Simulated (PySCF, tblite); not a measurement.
# C5H11B2BrSi: geometry, infrared bands and NMR shifts

What infrared bands and NMR shifts should C5H11B2BrSi (`C#CB[Si@@H](BBr)CCC`) show?

Programs: tblite 0.8.0 and PySCF 2.14.0, with density-fitted response routines of our own. Each step states its level of theory. These are calculated values for one molecule in the gas phase, unless marked as measured. Atoms are numbered from 0 throughout.

## Step 1: The starting structure

20 atoms, charge 0, multiplicity 1; geometry from: force field or distance geometry start.

Bonds of the start (Å): C0–C1 1.21, C1–B2 1.52, B2–Si3 1.95, Si3–B4 1.96, B4–Br5 1.99, Si3–C6 1.87, C6–C7 1.52, C7–C8 1.52, C0–H9 1.06, B2–H10 1.18, Si3–H11 1.46, B4–H12 1.18, C6–H13 1.11, C6–H14 1.11, C7–H15 1.12, C7–H16 1.11, C8–H17 1.11, C8–H18 1.11, C8–H19 1.11.

## Step 2: Relaxing the molecule with GFN2-xTB

The job: settings as JSON, then the geometry in Å.

```
{"job": {"kind": "relax", "xc": "GFN2-xTB", "basis": "xTB"}, "charge": 0, "multiplicity": 1}
C      2.956300     0.290600     2.578700
C      2.809400     0.188600     1.377100
B      2.648300     0.039000    -0.126400
Si     0.944500    -0.556200    -0.861600
B      0.576800    -2.352700    -0.181900
Br    -0.029100    -2.569000     1.702300
C     -0.408400     0.626000    -0.331300
C     -1.747500     0.236600    -0.939700
C     -2.846500     1.202400    -0.525800
H      3.059900     0.388000     3.631400
H      3.527400     0.309000    -0.858000
H      1.024500    -0.597900    -2.318800
H      1.180600    -3.241800    -0.657700
H     -0.474900     0.610500     0.778500
H     -0.127300     1.653000    -0.656400
H     -2.040900    -0.789100    -0.599600
H     -1.672400     0.237600    -2.049800
H     -2.970000     1.198800     0.577800
H     -3.815200     0.902100    -0.980600
H     -2.600800     2.235200    -0.862800
```

On the command line:

```
$ OMP_NUM_THREADS=1 python probes_run.py task.json out
```

This one command runs all jobs of the session in turn.

The log of the run:

```text
step      E/eV     max force
  0    -666.62898    1.561
  1    -666.76666    1.203
  2    -666.87130    0.638
  3    -666.89132    0.580
  4    -666.91405    1.528
  5    -666.93019    1.204
  6    -666.94494    0.465
  7    -666.95748    0.217
  8    -666.96275    0.288
  9    -666.96736    0.173
 10    -666.97038    0.130
 11    -666.97269    0.105
 12    -666.97468    0.124
 13    -666.97648    0.095
 14    -666.97757    0.070
 15    -666.97819    0.060
 16    -666.97866    0.049
 17    -666.97911    0.048
 18    -666.97944    0.039
 19    -666.97964    0.037
 20    -666.97980    0.032
 21    -666.97996    0.037
 22    -666.98012    0.039
 23    -666.98024    0.035
 24    -666.98034    0.034
 25    -666.98044    0.037
 26    -666.98055    0.036
 27    -666.98065    0.034
 28    -666.98076    0.037
 29    -666.98088    0.044
 30    -666.98102    0.048
 31    -666.98115    0.040
 32    -666.98125    0.026
 33    -666.98133    0.023
 34    -666.98139    0.028
 35    -666.98146    0.022
 36    -666.98151    0.016
 37    -666.98156    0.016
 38    -666.98162    0.026
 39    -666.98172    0.035
 40    -666.98184    0.032
 41    -666.98196    0.031
 42    -666.98207    0.030
 43    -666.98219    0.034
 44    -666.98233    0.042
 45    -666.98246    0.030
 46    -666.98254    0.026
 47    -666.98259    0.022
 48    -666.98264    0.025
 49    -666.98269    0.028
 50    -666.98274    0.020
 51    -666.98277    0.014
 52    -666.98279    0.014
 53    -666.98282    0.017
 54    -666.98285    0.024
 55    -666.98290    0.025
 56    -666.98295    0.020
 57    -666.98301    0.017
 58    -666.98306    0.016
 59    -666.98311    0.025
 60    -666.98319    0.034
 61    -666.98330    0.036
 62    -666.98342    0.030
 63    -666.98352    0.018
 64    -666.98358    0.018
 65    -666.98363    0.020
 66    -666.98370    0.022
 67    -666.98377    0.023
 68    -666.98385    0.023
 69    -666.98393    0.019
 70    -666.98400    0.019
 71    -666.98406    0.019
 72    -666.98412    0.015
 73    -666.98416    0.014
 74    -666.98420    0.016
 75    -666.98424    0.017
 76    -666.98429    0.014
 77    -666.98433    0.013
 78    -666.98435    0.010
 79    -666.98438    0.012
 80    -666.98441    0.012
 81    -666.98444    0.011
 82    -666.98446    0.010
 83    -666.98448    0.009
```

Relaxation path: (not every step is listed)

```csv
step,energy from step 0 (eV),largest force (eV/Å)
0,0.0000,1.5615
1,-0.1377,1.2032
2,-0.2423,0.6382
3,-0.2623,0.5805
4,-0.2851,1.5285
5,-0.3012,1.2037
6,-0.3160,0.4649
7,-0.3285,0.2170
8,-0.3338,0.2880
15,-0.3492,0.0602
22,-0.3511,0.0389
29,-0.3519,0.0441
36,-0.3525,0.0161
43,-0.3532,0.0343
50,-0.3538,0.0199
57,-0.3540,0.0166
64,-0.3546,0.0175
71,-0.3551,0.0193
78,-0.3554,0.0105
79,-0.3554,0.0121
80,-0.3554,0.0119
81,-0.3555,0.0108
82,-0.3555,0.0100
83,-0.3555,0.0094
```

Close pairs (by a distance rule), those that changed most:

```
   bond  before (Å)  after (Å)  change (Å)
 B4–Br5       1.991      1.870      -0.121
 Si3–C6       1.873      1.927      +0.054
  C1–B2       1.519      1.490      -0.030
 C7–H15       1.120      1.093      -0.026
Si3–H11       1.460      1.486      +0.026
 C8–H19       1.114      1.088      -0.025
 B2–Si3       1.949      1.974      +0.025
 C8–H18       1.111      1.088      -0.024
```

The next job starts from the end point, and lists it.

## Step 3: Vibrational analysis with GFN2-xTB

The job: settings as JSON, then the geometry in Å.

```
{"job": {"kind": "ir", "xc": "GFN2-xTB", "basis": "xTB"}, "charge": 0, "multiplicity": 1}
C      2.837189     0.347263     2.563085
C      2.825047     0.253030     1.357594
B      2.743425     0.085264    -0.120574
Si     1.044923    -0.565767    -0.886167
B      0.650062    -2.365846    -0.172822
Br    -0.031885    -2.549802     1.558171
C     -0.371746     0.629828    -0.360354
C     -1.737066     0.214728    -0.898632
C     -2.834597     1.184086    -0.474212
H      2.857612     0.433806     3.611295
H      3.692113     0.298628    -0.773371
H      1.016558    -0.562292    -2.372045
H      0.878825    -3.373755    -0.731616
H     -0.417085     0.678023     0.730117
H     -0.149399     1.641215    -0.705186
H     -1.986673    -0.786784    -0.537851
H     -1.697226     0.168208    -1.989444
H     -2.907675     1.223527     0.610896
H     -3.797686     0.871497    -0.872163
H     -2.619864     2.185823    -0.841572
```

The log of the run:

```text
mode    cm-1     km/mol
  1      19.7      0.34
  2      30.3      2.11
  3      42.2      0.30
  4      64.4      0.31
  5      72.5      1.22
  6      92.0      2.21
  7     112.9      1.34
  8     129.8      0.32
  9     230.0      1.08
 10     236.3      0.04
 11     252.9      5.17
 12     262.0      4.94
 13     338.3      5.61
 14     379.2      7.35
 15     535.8     22.75
 16     550.1      9.43
 17     588.7      8.84
 18     609.0     58.81
 19     632.7     36.47
 20     648.2     35.10
 21     680.7      4.93
 22     706.3     28.12
 23     727.9     17.89
 24     738.0     72.99
 25     760.3     17.31
 26     839.7      9.27
 27     914.6     18.32
 28     950.1      2.68
 29    1010.8     25.41
 30    1048.5    127.23
 31    1076.9      6.01
 32    1081.2     23.62
 33    1114.6     21.72
 34    1229.3      0.66
 35    1241.8      0.09
 36    1286.5      0.14
 37    1350.0      2.80
 38    1414.5      1.72
 39    1482.9      1.05
 40    1497.6      1.87
 41    1503.7      2.76
 42    1505.5      1.11
 43    2088.2    474.48
 44    2163.4     19.16
 45    2609.3     93.21
 46    2633.8    123.90
 47    2950.0      7.46
 48    2961.5     88.74
 49    2973.8     21.77
 50    2975.8     32.46
 51    3025.5     47.88
 52    3027.2     53.69
 53    3032.3     26.21
 54    3362.4      0.86
```

Which atoms move in the most intense modes:

```csv
cm⁻¹,km/mol,atoms
609,58.8,"H10 25 %, B2 23 %, H12 13 %, H9 13 %"
738,73.0,"H14 19 %, H13 19 %, H11 15 %, H16 13 %"
1048,127.2,"H12 73 %, B4 18 %"
2088,474.5,H11 97 %
2609,93.2,H12 92 %
2634,123.9,H10 92 %
2962,88.7,"H13 56 %, H15 24 %, H14 11 %"
3027,53.7,"H17 47 %, H18 43 %"
```

## Step 4: NMR shieldings: PBE0/pcSseg-1

Settings changed since step 3:

```diff
@@ -1,2 +1,2 @@
-{"job": {"kind": "ir", "xc": "GFN2-xTB", "basis": "xTB"}, "charge": 0, "multiplicity": 1}
+{"job": {"kind": "nmr", "xc": "PBE0", "basis": "pcSseg-1"}, "charge": 0, "multiplicity": 1}
 C      2.837189     0.347263     2.563085
```

Method: GIAO PBE0/pcSseg-1 NMR shielding, non-relativistic, gas phase.

The log of the run:

```text
coarse grid: 77200 points
cycle   1  E = -3109.3176866600  dE = -4.312e-01  |g| = 8.215e-01  |ddm| = 4.070e+00
cycle   2  E = -3109.2923106773  dE =  2.538e-02  |g| = 6.637e-01  |ddm| = 1.046e+00
cycle   3  E = -3109.3659748604  dE = -7.366e-02  |g| = 2.730e-01  |ddm| = 7.363e-01
cycle   4  E = -3109.3819898194  dE = -1.601e-02  |g| = 1.146e-01  |ddm| = 2.421e-01
cycle   5  E = -3109.3852336327  dE = -3.244e-03  |g| = 2.409e-02  |ddm| = 1.007e-01
cycle   6  E = -3109.3853822916  dE = -1.487e-04  |g| = 4.981e-03  |ddm| = 2.596e-02
cycle   7  E = -3109.3853881741  dE = -5.883e-06  |g| = 1.106e-03  |ddm| = 6.223e-03
final grid: 162552 points
cycle   8  E = -3109.3853941074  dE =  1.132e-07  |g| = 1.409e-03  |ddm| = 3.820e-03
cycle   9  E = -3109.3853933672  dE =  7.403e-07  |g| = 2.156e-03  |ddm| = 3.148e-03
cycle  10  E = -3109.3853945984  dE = -1.231e-06  |g| = 5.152e-04  |ddm| = 1.949e-03
cycle  11  E = -3109.3853946662  dE = -6.778e-08  |g| = 4.524e-05  |ddm| = 3.613e-04
cycle  12  E = -3109.3853946667  dE = -5.084e-10  |g| = 1.276e-05  |ddm| = 6.360e-05
converged SCF energy = -3109.3853946667

GIAO shielding tensors (ppm)
atom      isotropic    diamagn.    paramagn.     s11        s22        s33       span
  0 C       10.532     261.906    -251.373     -9.597     14.978     26.216     35.813
  1 C       84.786     256.637    -171.851    -20.961    -19.158    294.476    315.437
  2 B        6.730     196.921    -190.191   -122.773      1.192    141.771    264.544
  3 Si     396.967     882.417    -485.450    358.605    393.894    438.402     79.797
  4 B       -8.265     195.753    -204.018   -121.792    -23.923    120.920    242.712
  5 Br    1747.260    3126.959   -1379.699    888.147   1334.949   3018.685   2130.538
  6 C      166.755     255.558     -88.803    152.172    160.798    187.293     35.121
  7 C      160.477     248.103     -87.626    149.333    158.642    173.456     24.123
  8 C      165.297     245.426     -80.129    150.158    157.723    188.011     37.854
  9 H       23.963      33.602      -9.639     20.755     24.263     26.872      6.117
 10 H       22.657      27.746      -5.089     15.042     25.865     27.064     12.022
 11 H       27.268      30.245      -2.977     23.769     25.547     32.488      8.720
 12 H       22.061      29.064      -7.003     16.787     23.394     26.003      9.217
 13 H       30.278      35.909      -5.631     27.006     28.944     34.884      7.878
 14 H       31.003      34.436      -3.433     26.578     30.422     36.009      9.431
 15 H       30.452      32.910      -2.458     25.042     31.372     34.942      9.900
 16 H       30.445      31.574      -1.129     24.687     30.706     35.942     11.255
 17 H       30.674      29.994       0.681     26.427     29.713     35.883      9.457
 18 H       30.403      27.407       2.997     25.661     27.368     38.181     12.520
 19 H       30.780      29.166       1.613     26.788     28.721     36.830     10.042
```

Wall time 2.1 min (1 thread of Arm Neoverse N1, shared host); peak memory 1.2 GiB.

Shifts follow as δ = σ(reference) − σ, with reference shieldings (ppm) from runs at the same level and on the same kind of geometry: ¹H TMS 31.72, ¹³C TMS 186.9, ²⁹Si TMS 349.2, ¹¹B BF3·OEt2 100.1, ⁷⁹Br HBr 2622. The references are single molecules in the gas phase. Atoms listed in one row are averaged.

```csv
atoms,environment,σ (ppm),δ (ppm),δ scaled to CDCl3
C0,terminal alkyne carbon,10.5,176.4,170.2
C1,alkyne carbon,84.8,102.1,97.8
C7,sp3 CH2,160.5,26.4,23.9
C8,methyl carbon,165.3,21.6,19.2
C6,sp3 CH2 bonded to Si,166.8,20.2,17.8
H12,"hydrogen on a boron bonded to Br, Si",22.06,9.66,–
H10,"hydrogen on a boron bonded to C, Si",22.66,9.06,–
H9,hydrogen on a terminal alkyne carbon,23.96,7.75,7.42
H11,"hydrogen on a silicon bonded to C, 2 B",27.27,4.45,–
H13,hydrogen on an sp3 CH2 bonded to Si,30.28,1.44,1.46
H16,hydrogen on an sp3 CH2,30.45,1.27,1.30
H15,hydrogen on an sp3 CH2,30.45,1.27,1.30
"H17, H18, H19",hydrogen on a methyl carbon,30.62,1.10,1.14
H14,hydrogen on an sp3 CH2 bonded to Si,31.00,0.71,0.78
B4,"boron bonded to Br, Si, H",-8.3,108.3,–
B2,"boron bonded to C, Si, H",6.7,93.3,–
Si3,"silicon bonded to C, 2 B, H",397.0,-47.8,–
Br5,bromine bonded to B,1747,875,–
```

The scaled column applies a straight-line fit of computed shieldings to shifts measured in CDCl3, with any fitted terms for Cl, Br or S neighbours (root-mean-square error 0.16 ppm for H, 1.9 ppm for C).

The run also stored atomic charges by several schemes (e):

```csv
atoms,Mulliken,IAO,Hirshfeld,ESP fit
C0,-0.21,-0.16,-0.06,-0.27
C1,-0.03,-0.11,-0.11,-0.23
B2,0.05,-0.12,0.09,0.40
Si3,0.42,0.59,0.21,0.09
B4,-0.01,-0.23,0.05,0.09
Br5,-0.17,0.05,0.00,-0.07
C6,-0.54,-0.49,-0.15,-0.19
C7,-0.28,-0.24,-0.07,0.31
C8,-0.25,-0.41,-0.12,-0.50
```

Mayer bond orders: C0–C1 2.43, C1–B2 1.11, B2–Si3 0.93, Si3–B4 0.92, B4–Br5 1.19, Si3–C6 0.90, C6–C7 1.03, C7–C8 1.07.

## Step 5: Outcome

| quantity | value |
| --- | --- |
| strongest single infrared mode (GFN2-xTB) | 2088 cm⁻¹, 474 km/mol |
| zero-point energy (GFN2-xTB) | 91.2 kcal/mol |
| ¹³C shifts against TMS (PBE0/pcSseg-1) | 176.4, 102.1, 26.4, 21.6, 20.2 ppm |
| ¹H shifts against TMS (PBE0/pcSseg-1, means over atoms taken as alike) | 9.66, 9.06, 7.75, 4.45, 1.44, 1.27, 1.27, 1.10, 0.71 ppm |
| ¹¹B shifts against BF3·OEt2 (PBE0/pcSseg-1) | 108.3, 93.3 ppm |
| ²⁹Si shifts against TMS (PBE0/pcSseg-1) | -47.8 ppm |
| ⁷⁹Br shifts against HBr (PBE0/pcSseg-1) | 875 ppm |

Over 83 steps the energy fell by 0.356 eV; of the close pairs, B4–Br5 changed most, 1.991 to 1.870 Å. No mode is imaginary among the 54: a minimum at this level. The strongest single mode, at 2088 cm⁻¹, moves mainly H11. GFN2-xTB is a fitted tight-binding method: band positions and strengths are rough. Its intensities can rank the bands wrongly. At PBE0/pcSseg-1: Shielding is most anisotropic at Br5 (span 2131 ppm, paramagnetic term -1380 ppm). Spin-orbit coupling is left out, which matters for shieldings and couplings at and beside the heavy atoms.
